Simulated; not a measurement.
# In3B: optical response, part 2 of 2

The task, for In3B: relax the cell, tighten the relaxation for response calculations, compute the optical spectrum and estimate band transport.

DFT PBE, scalar-relativistic, plane waves, PAW. The steps go on from the part before. This is a trial structure built by rule; it need not be a known or stable form of this composition.

## (4) The relaxation

The input, input.yaml:

```yaml
crystal:
  lattice:
    - [4.4358895317, 0.0, 0.0]
    - [0.0, 4.4358895317, 0.0]
    - [0.0, 0.0, 4.4358895317]
  atoms:
    - { symbol: In, position: [0.0, 0.5, 0.5] }
    - { symbol: In, position: [0.5, 0.0, 0.5] }
    - { symbol: In, position: [0.5, 0.5, 0.0] }
    - { symbol: B, position: [0.0, 0.0, 0.0] }
basis:
  ecutwfc: 420
kpoints:
  mp_grid: { grid: [10, 10, 10] }
hamiltonian:
  xc: pbe
scf:
  occupations: { method: gaussian, width: 0.1 }
output:
  forces: true
  stress: true
  eigenvalues: true
relax:
  adjacent_minimum: "off"
  f_tol: 0.005
  max_steps: 80
  cell: { stress_tol: 0.05 }
```

Output, cut to the lines that bear on the results:

```text
Warning: RAYON_NUM_THREADS=1 ignored (pool sized by the plan → 1); use --threads N
[...]
Pseudopotentials: kind: paw
Pseudopotential: In, paw, valence charge 13, recommended cutoff 420 eV (normal), In.paw
Pseudopotential: B, paw, valence charge 3, recommended cutoff 420 eV (normal), B.paw
Functional definition: PBE
[...]
Crystal: 4 atoms, lattice volume = 87.286 Å³
Basis set: ecut = 420 eV, 1743 PW (Γ), exchange–correlation on 60×60×60 points (8 copies of the dense FFT grid, shifted against one another)
Bands: 26, of which v1, the nominal top of the filled ones, is band 21 counted from 1 (20 counted from 0)
Symmetry: 48 space group operations
Space group: Pm-3m (ITA 221), of the structure as read, at distance tolerance 4.4e-5 Å
k-points: 56 of 1000
[...]
SCF iter   1: F=—  HF=-16945.895721 eV  |F-HF|=—  |Δ(HF+E_count)|=         —  Δρ=1.28e-3  dr2=1.06e-3  ethr=1.77e-3  ⟨swp⟩=6.1  Hψ=6404  notcnv=0
[...]
--- Stress (GPa, compression-positive) ---
       -0.008454      -0.000000       0.000000
       -0.000000      -0.008454       0.000000
        0.000000       0.000000      -0.008454
  P = ⅓ Tr σ = -0.0085 GPa (-0.085 kbar)
--- Band table (eV; the first three rows and the last of 56) ---
[... band rows left out ...]
[...]
--- Relaxed structure (3 steps of the walk, 3 accepted, 1 SCFs on fresh bases) ---
  F+E_penalty+E_count = -16945.89528112 eV   max|allowed force component| = 6.931e-30 eV/Å   (the final SCF, on the basis selected at the relaxed cell)
  cell:  # Å, volume = 88.5032 Å³
    - [4.4564222107496665, 5.7777898331617076e-34, 0.0]
    - [5.7777898331617076e-34, 4.4564222107496665, 6.419766481290786e-35]
    - [-1.2839532962581572e-34, 6.419766481290786e-35, 4.4564222107496665]
  atoms:
    - { symbol: In, position: [3.328636297511455e-34, 0.5, 0.5] }
    - { symbol: In, position: [0.5, 1.4472331728341372e-35, 0.5] }
    - { symbol: In, position: [0.5, 0.5, 2.1708497592467625e-35] }
    - { symbol: B, position: [-1.4472331727757266e-35, 2.8944663456560977e-35, 3.6180829320779367e-35] }
```

Wall time 25 s (1 thread of an Arm CPU, shared host); peak memory 0.4 GiB.

Step by step:

```csv
step,energy from step 1 (eV/cell),largest force component (eV/Å),pressure (GPa),volume (Å³)
1,0.0000,0.0000,0.63,87.29
2,-0.0013,0.0000,-0.26,89.02
3,-0.0019,0.0000,-0.01,88.50
4,-0.0023,0.0000,-0.01,88.50
```

Step 1 is the start. Step 4 repeats the geometry before it on a plane-wave basis chosen anew for that cell, so its energy need not be comparable with the rows above.

|  | before | after | change |
| --- | --- | --- | --- |
| a (Å) | 4.436 | 4.456 | +0.5 % |
| b (Å) | 4.436 | 4.456 | +0.5 % |
| c (Å) | 4.436 | 4.456 | +0.5 % |
| volume (Å³/atom) | 21.82 | 22.13 | +1.4 % |
| shortest distance (Å) | 3.137 | 3.151 | +0.5 % |
| space group (0.01 Å) | Pm-3m | Pm-3m | same |

Forces and stress were held to the start's 48 operations: a distortion of lower symmetry was not tested.

The cell was built by a swap of Y by B in YIn3; it need not be the stable form of this composition.

## (5) Relaxing to 0.001 eV/Å, with the smearing for a metal

The response runs start from a cell at rest, found with their own mesh and filling of the bands.

The input, input.yaml:

```yaml
crystal:
  lattice:
    - [4.4564222107, 0.0, 0.0]
    - [0.0, 4.4564222107, 0.0]
    - [0.0, 0.0, 4.4564222107]
  atoms:
    - { symbol: In, position: [0.0, 0.5, 0.5] }
    - { symbol: In, position: [0.5, 0.0, 0.5] }
    - { symbol: In, position: [0.5, 0.5, 0.0] }
    - { symbol: B, position: [0.0, 0.0, 0.0] }
basis:
  ecutwfc: 420
kpoints:
  mp_grid: { grid: [10, 10, 10] }
hamiltonian:
  xc: pbe
scf:
  occupations: { method: fermi_dirac, width: 0.15 }
output:
  forces: true
  stress: true
  eigenvalues: true
relax:
  adjacent_minimum: "off"
  f_tol: 0.001
  max_steps: 60
  cell: { stress_tol: 0.01 }
```

Output, cut to the lines that bear on the results:

```text
Warning: RAYON_NUM_THREADS=1 ignored (pool sized by the plan → 1); use --threads N
band count auto-derived: 27 (N_el = 42.0; filled up to band 21; 26 by the electrons, moments and atoms)
[...]
[... 4 set-up lines as earlier in the session ...]
[...]
Crystal: 4 atoms, lattice volume = 88.503 Å³
Basis set: ecut = 420 eV, 1743 PW (Γ), exchange–correlation on 60×60×60 points (8 copies of the dense FFT grid, shifted against one another)
Bands: 27, of which v1, the nominal top of the filled ones, is band 21 counted from 1 (20 counted from 0)
[... 1 set-up line as earlier in the session ...]
Space group: Pm-3m (ITA 221), of the structure as read, at distance tolerance 4.5e-5 Å
k-points: 56 of 1000
[...]
  atom   4  B      0.00000000     0.00000000     0.00000000
[...]
--- Stress (GPa, compression-positive) ---
       -0.000144      -0.000000       0.000000
       -0.000000      -0.000144      -0.000000
        0.000000      -0.000000      -0.000144
  P = ⅓ Tr σ = -0.0001 GPa (-0.001 kbar)
--- Band table (eV; the first three rows and the last of 56) ---
[... band rows left out ...]
[...]
--- Relaxed structure (3 steps of the walk, 3 accepted, 1 SCFs on fresh bases) ---
  F+E_penalty+E_count = -16945.96481076 eV   max|allowed force component| = 9.655e-30 eV/Å   (the final SCF, on the basis selected at the relaxed cell)
  cell:  # Å, volume = 88.7405 Å³
    - [4.460401741444586, 6.419766481290786e-35, 0.0]
    - [0.0, 4.460401741444586, -6.419766481290786e-35]
    - [0.0, -6.419766481290786e-35, 4.460401741444586]
  atoms:
    - { symbol: In, position: [2.4267332666681995e-37, 0.5, 0.5] }
    - { symbol: In, position: [0.5, -4.3962559082768456e-39, 0.5] }
    - { symbol: In, position: [0.5, 0.5, -1.0551014206395361e-38] }
    - { symbol: B, position: [-2.9894540256199944e-37, -2.5498284307962997e-38, -2.4619033122049635e-38] }
```

It took 26 s on 1 thread of an Arm CPU, shared host; peak memory 0.4 GiB.

The steps of the relaxation:

```csv
step,E - E(step 1) (eV/cell),largest force component (eV/Å),pressure (GPa),volume (Å³)
1,0.0000,0.0000,0.12,88.50
2,0.0000,0.0000,-0.05,88.84
3,0.0000,0.0000,0.00,88.74
4,-0.0001,0.0000,0.00,88.74
```

Step 1 is the start. Step 4 repeats the geometry before it on a plane-wave basis chosen anew for that cell, so its energy need not be comparable with the rows above.

|  | before | after | change |
| --- | --- | --- | --- |
| a (Å) | 4.456 | 4.460 | +0.1 % |
| b (Å) | 4.456 | 4.460 | +0.1 % |
| c (Å) | 4.456 | 4.460 | +0.1 % |
| volume (Å³/atom) | 22.13 | 22.19 | +0.3 % |
| shortest distance (Å) | 3.151 | 3.154 | +0.1 % |
| space group (0.01 Å) | Pm-3m | Pm-3m | same |

Forces and stress were held to the start's 48 operations: a distortion of lower symmetry was not tested.

## (6) Optical spectrum

The input, input.yaml:

```yaml
crystal:
  lattice:
    - [4.4604017414, 0.0, 0.0]
    - [0.0, 4.4604017414, 0.0]
    - [0.0, 0.0, 4.4604017414]
  atoms:
    - { symbol: In, position: [0.0, 0.5, 0.5] }
    - { symbol: In, position: [0.5, 0.0, 0.5] }
    - { symbol: In, position: [0.5, 0.5, 0.0] }
    - { symbol: B, position: [0.0, 0.0, 0.0] }
basis:
  ecutwfc: 420
kpoints:
  mp_grid: { grid: [10, 10, 10] }
hamiltonian:
  xc: pbe
scf:
  occupations: { method: fermi_dirac, width: 0.15 }
  n_extra_bands: 16
output:
  eigenvalues: true
  optics: { e_range: [0, 14], sigma: 0.1, nscf_kmesh: { grid: [16, 16, 16] } }
checkpoint:
  read: start.run
  write: ck
  compress: false
  write_wavefunctions: false
  write_every: 100000
```

Output:

```text
Warning: checkpoint.read: basis.xc_grid differs: saved 2, current 1 (points along each axis for each point of the dense box; where the key is left out runs that use forces, runs that use the stress, dielectric runs by a finite field, finite-displacement phonons, runs of phonons.displacement_patterns under a GGA or a meta-GGA, phonons by method: dfpt, dielectric runs by the response, runs on support functions, runs on PAW files under a meta-GGA or a hybrid on one, runs at kind: all_electron or under a hybrid on a GGA, runs under a text's formulas of a gradient, and runs on PAW files that evaluate rPW86 or Becke's exchange or LYP's correlation can take a finer level, which can go by the root key accuracy; a number is taken as typed: the saved number, typed, holds this deck to the state's level, where the deck is accepted there); the SCF iterates at this deck's level from the saved density; a trajectory continued from that state goes on on another energy surface; basis.xc_grid: 2, typed and accepted, keeps it on the saved one
Warning: RAYON_NUM_THREADS=1 ignored (pool sized by the plan → 1); use --threads N
scf.n_extra_bands = 16 over 21 filled bands (N_el = 42.0): the run solves 37 bands
[... 9 set-up lines as earlier in the session ...]
Crystal: 4 atoms, lattice volume = 88.741 Å³
Basis set: ecut = 420 eV, 1743 PW (Γ)
Bands: 37, of which v1, the nominal top of the filled ones, is band 21 counted from 1 (20 counted from 0)
[... 2 set-up lines as earlier in the session ...]
k-points: 56 of 1000
[... 5 set-up lines as earlier in the session ...]
Initial density: read from a saved state, or passed on in memory by an earlier SCF of this step, an earlier step, the calling program or the single point that the run made first
[... 2 set-up lines as earlier in the session ...]
iter 1 solved again at ethr=9.30e-7 eV; its pass at ethr=3.10e-3 eV (dr2=3.91e-4 eV) is discarded
SCF iter   1: F=—  HF=-16945.964835 eV  |F-HF|=—  |Δ(HF+E_count)|=         —  Δρ=7.85e-7  dr2=2.96e-10  ethr=9.30e-7  ⟨swp⟩=4.6  Hψ=14825  notcnv=0  defer=7
eigensolver tolerance schedule: the retry pair's looser diagonalisation over-reported the residual by 1321841.41 of it (diagonalisation noise at an unbounded share of the residual, at the tolerance the schedule requests for it); recorded, not acted on — ethr = c·dr2/N_el stays at c = 1.0e-1
preconditioner: auto → Kerker (q_TF=auto, 2.408 Å⁻¹)  [metal: Δε(μ)=0.039 eV  Ē_g=18.869 eV  σ=0.150 eV  W_gap=0.06  n_scr=18 (ndim 8)  ℏωp=25.5 eV  f_vac=0.000  D(μ)=1.98/eV (n_scr^D=18)]
SCF iter   2: F=—  HF=-16945.964833 eV  |F-HF|=—  |Δ(HF+E_count)|=   2.00e-6  Δρ=5.15e-7  dr2=1.12e-10  ethr=1.00e-12  ⟨swp⟩=4.0  Hψ=4954  notcnv=0  defer=6
SCF iter   3: F=—  HF=-16945.964833 eV  |F-HF|=—  |Δ(HF+E_count)|=  4.00e-11  Δρ=3.29e-7  dr2=4.55e-11  ethr=1.00e-12  ⟨swp⟩=1.0  Hψ=2009  notcnv=0  defer=6
SCF iter   4: F=-16945.964833 eV  HF=-16945.964833 eV  |F-HF|=0.00e0  |Δ(HF+E_count)|=  1.82e-11  Δρ=9.78e-8  dr2=5.06e-12  ethr=1.00e-12  ⟨swp⟩=7.4  Hψ=9077  notcnv=0
SCF 1 converged in 4 iterations: F = -16945.964833 eV  dr2 = 5.06e-12
NSCF: frozen V_eff on 165 k-points
Optics k sum: 0 of 165 k-points
[...]
SCF converged after 4 iterations
Free energy (F): -16945.964833 eV
Harris-Foulkes:  -16945.964833 eV  (|F-HF|=0.00e0)
Internal energy: -16945.818880 eV  (E = F + TS)
E sigma→0 (E₀):  -16945.891857 eV
Entropy (-TS):   -0.145953 eV (-36.488 meV/atom)
Fermi energy:    9.716019 eV
--- Per-component energies (eV) ---
  E_band       = -75.831152
  E_kinetic    = 759.757545
  E_local      = -3426.653364  (includes V_loc(G=0)·N_el)
  E_nonlocal   = 1114.365023
  E_hartree    = 1355.609599
  E_xc         = -675.768901
  E_vxc        = -332.538841  (∫ρ·V_xc dr)
  E_paw        = -12536.441896  (= ΣΔE_a)
  E_vpaw       = -901.980933  (= ΣTr[D̂ρ^β])
  E_aug_tail   = 0.000077  (compensation charges beyond the density's cutoff)
  E_ewald      = -3536.686962
  E_smearing   = -0.145953  (= −TS)
  E_closure    = 0.000000  (closes the sum)
  Σ components = -16945.964833   (vs F -16945.964833, Δ=0.00e0)
--- Band table (eV; the first three rows and the last of 56) ---
  k-point 0: bands = ["-5.2459", "-5.2267", "-5.2267", "-5.2267", "-4.9887", "-4.9887", "-4.7413", "-4.7413", "-4.7413", "-4.6614", "-4.6614", "-4.5207", "-4.4737", "-4.4737", "-4.4737", "-0.2392", "6.4303", "7.4212", "7.4212", "7.4212", "8.4343", "8.4343", "12.4226", "12.4226", "12.4226", "15.0806", "15.0806", "15.0806", "16.6410", "18.4836", "18.4836", "18.4836", "18.8268", "18.8268", "20.0863", "20.0863", "20.0863"]
  k-point 1: bands = ["-5.2325", "-5.2239", "-5.2113", "-5.2113", "-4.9863", "-4.9778", "-4.7441", "-4.7427", "-4.7427", "-4.6717", "-4.6611", "-4.5296", "-4.4942", "-4.4942", "-4.4737", "-0.1613", "5.8744", "7.1186", "7.5140", "7.5140", "8.4865", "9.4082", "12.2310", "12.3216", "12.3216", "14.5937", "14.8391", "14.8391", "16.8834", "18.5331", "18.8759", "18.8981", "18.8981", "19.4871", "19.9048", "19.9048", "20.0141"]
  k-point 2: bands = ["-5.2165", "-5.1946", "-5.1661", "-5.1661", "-4.9798", "-4.9469", "-4.7518", "-4.7472", "-4.7472", "-4.7018", "-4.6605", "-4.5550", "-4.5519", "-4.5519", "-4.4737", "0.0735", "4.7409", "7.0987", "7.7880", "7.7880", "8.6382", "10.7953", "11.9056", "11.9346", "11.9346", "13.6569", "14.5553", "14.5553", "17.4259", "18.6817", "18.7527", "18.8447", "18.8447", "20.1781", "20.4758", "20.4758", "20.9431"]
  k-point 55: bands = ["-5.0987", "-5.0987", "-5.0987", "-5.0455", "-4.9929", "-4.9929", "-4.9929", "-4.7339", "-4.7339", "-4.7339", "-4.6753", "-4.6753", "-4.5201", "-4.5201", "-4.5201", "4.6297", "5.6771", "5.6771", "5.6771", "5.8055", "6.3329", "6.3329", "6.3329", "14.7930", "14.7930", "14.7930", "19.6235", "19.6235", "20.5014", "20.5014", "20.5014", "21.1402", "21.7124", "22.3464", "22.3464", "22.3464", "23.6824"]
```

Run time: 3.1 min. Hardware: 1 thread of an Arm CPU, shared host; peak memory 1.6 GiB.

The spectrum is a sum over interband transitions of independent particles, without local fields or excitons. The Drude term is undamped. The solved bands cover transitions up to 9.7 eV in what follows. From optics.tsv, light polarised along x (all directions alike):

```csv
E (eV),n,κ,reflectivity,α (10⁵ cm⁻¹)
0.6,2.85,16.44,0.96,10.00
1.2,2.67,8.68,0.88,10.56
1.8,1.25,7.03,0.91,12.82
2.4,0.75,5.22,0.90,12.69
3.0,0.73,4.22,0.86,12.84
3.6,0.43,3.60,0.89,13.14
4.2,0.37,3.06,0.87,13.03
4.8,0.33,2.68,0.85,13.06
5.4,0.21,2.35,0.88,12.86
6.0,0.15,2.06,0.89,12.50
6.6,0.14,1.81,0.88,12.10
7.2,0.12,1.60,0.88,11.67
7.8,0.10,1.43,0.88,11.30
8.4,0.08,1.25,0.88,10.61
9.0,0.09,1.09,0.85,9.91
9.6,0.07,0.94,0.85,9.17
```

## (7) Band transport

Edit input.yaml of step 6 so:

```diff
@@ -18,6 +18,5 @@
   occupations: { method: fermi_dirac, width: 0.15 }
-  n_extra_bands: 16
 output:
   eigenvalues: true
-  optics: { e_range: [0, 14], sigma: 0.1, nscf_kmesh: { grid: [16, 16, 16] } }
+  states_by_energy: {}
 checkpoint:
```

Output, cut to the lines that bear on the results:

```text
Warning: checkpoint.read: basis.xc_grid differs: saved 2, current 1 (points along each axis for each point of the dense box; where the key is left out runs that use forces, runs that use the stress, dielectric runs by a finite field, finite-displacement phonons, runs of [...]
Warning: RAYON_NUM_THREADS=1 ignored (pool sized by the plan → 1); use --threads N
band count auto-derived: 27 (N_el = 42.0; filled up to band 21; 26 by the electrons, moments and atoms)
[...]
[... 4 set-up lines as earlier in the session ...]
[...]
Crystal: 4 atoms, lattice volume = 88.741 Å³
Basis set: ecut = 420 eV, 1743 PW (Γ)
Bands: 27, of which v1, the nominal top of the filled ones, is band 21 counted from 1 (20 counted from 0)
[... 2 set-up lines as earlier in the session ...]
k-points: 56 of 1000
[...]
SCF iter   1: F=—  HF=-16945.964832 eV  |F-HF|=—  |Δ(HF+E_count)|=         —  Δρ=1.54e-6  dr2=1.01e-9  ethr=2.50e-7  ⟨swp⟩=2.4  Hψ=9827  notcnv=0
[...]
SCF iter   3: F=-16945.964833 eV  HF=-16945.964833 eV  |F-HF|=2.00e-10  |Δ(HF+E_count)|=  1.93e-10  Δρ=6.48e-7  dr2=1.85e-10  ethr=1.19e-12  ⟨swp⟩=1.0  Hψ=4374  notcnv=0
[...]
NSCF: frozen V_eff on 8 k-points
SCF converged after 3 iterations
Free energy (F): -16945.964833 eV
[...]
E sigma→0 (E₀):  -16945.891857 eV
Entropy (-TS):   -0.145953 eV (-36.488 meV/atom)
Fermi energy:    9.716017 eV
[...]
--- Band table (eV; the first three rows and the last of 56) ---
  k-point 0: bands = ["-5.2459", "-5.2267", "-5.2267", "-5.2267", "-4.9887", "-4.9887", "-4.7413", "-4.7413", "-4.7413", "-4.6614", "-4.6614", "-4.5207", "-4.4738", "-4.4738", "-4.4738", "-0.2392", "6.4303", "7.4212", "7.4212", "7.4212", "8.4343", "8.4343", "12.4226", "12.4226", [...]
[...]
```

It took 2.5 min on 1 thread of an Arm CPU, shared host; peak memory 0.76 GiB.

From states_by_energy.tsv, Boltzmann transport with a constant relaxation time and rigid bands; the chemical potential follows from the electron count.

```csv
T (K),"S xx, yy, zz (μV/K)","σ/τ xx, yy, zz (10²⁰/(Ω·m·s))",plasma energy (eV)
300,"-0.3, -0.3, -0.3","18.0, 18.0, 18.0","9.38, 9.38, 9.38"
600,"-1.1, -1.1, -1.1","17.9, 17.9, 17.9","9.37, 9.37, 9.37"
900,"-2.1, -2.1, -2.1","17.9, 17.9, 17.9","9.35, 9.35, 9.35"
```

## (8) Results

The summary covers parts 1 to 2. Changes of volume or cell count from the first structure of part 1.

| quantity | value |
| --- | --- |
| relaxed cell | a = 4.460 Å, b = 4.460 Å, c = 4.460 Å, α = 90.00°, β = 90.00°, γ = 90.00° |
| space group (0.01 Å) | Pm-3m (No. 221) |
| volume | 22.19 Å³/atom |
| formation energy (elements from runs with the same settings, not shown) | +0.89 eV/atom |
| highest peak of ε₂ (x) above 0.3 eV | 50.4 at 1.3 eV |
| reflectivity at 2.2 eV (x) | 0.90 |
| plasma energy from the transport run at 300 K | 9.38 eV |
| states at the chemical potential | 1.92 per eV per cell |

What this shows: The volume changed by +42 %, so the start was far from this level's equilibrium or the structure changed its character. The conductivity over τ is alike along the three axes. κe/(σT) is 2.44×10⁻⁸ W·Ω/K², against 2.44 for the Wiedemann–Franz law. Seebeck coefficients of a few μV/K are small differences, uncertain even in sign. For a metal these values are sensitive to the k mesh.
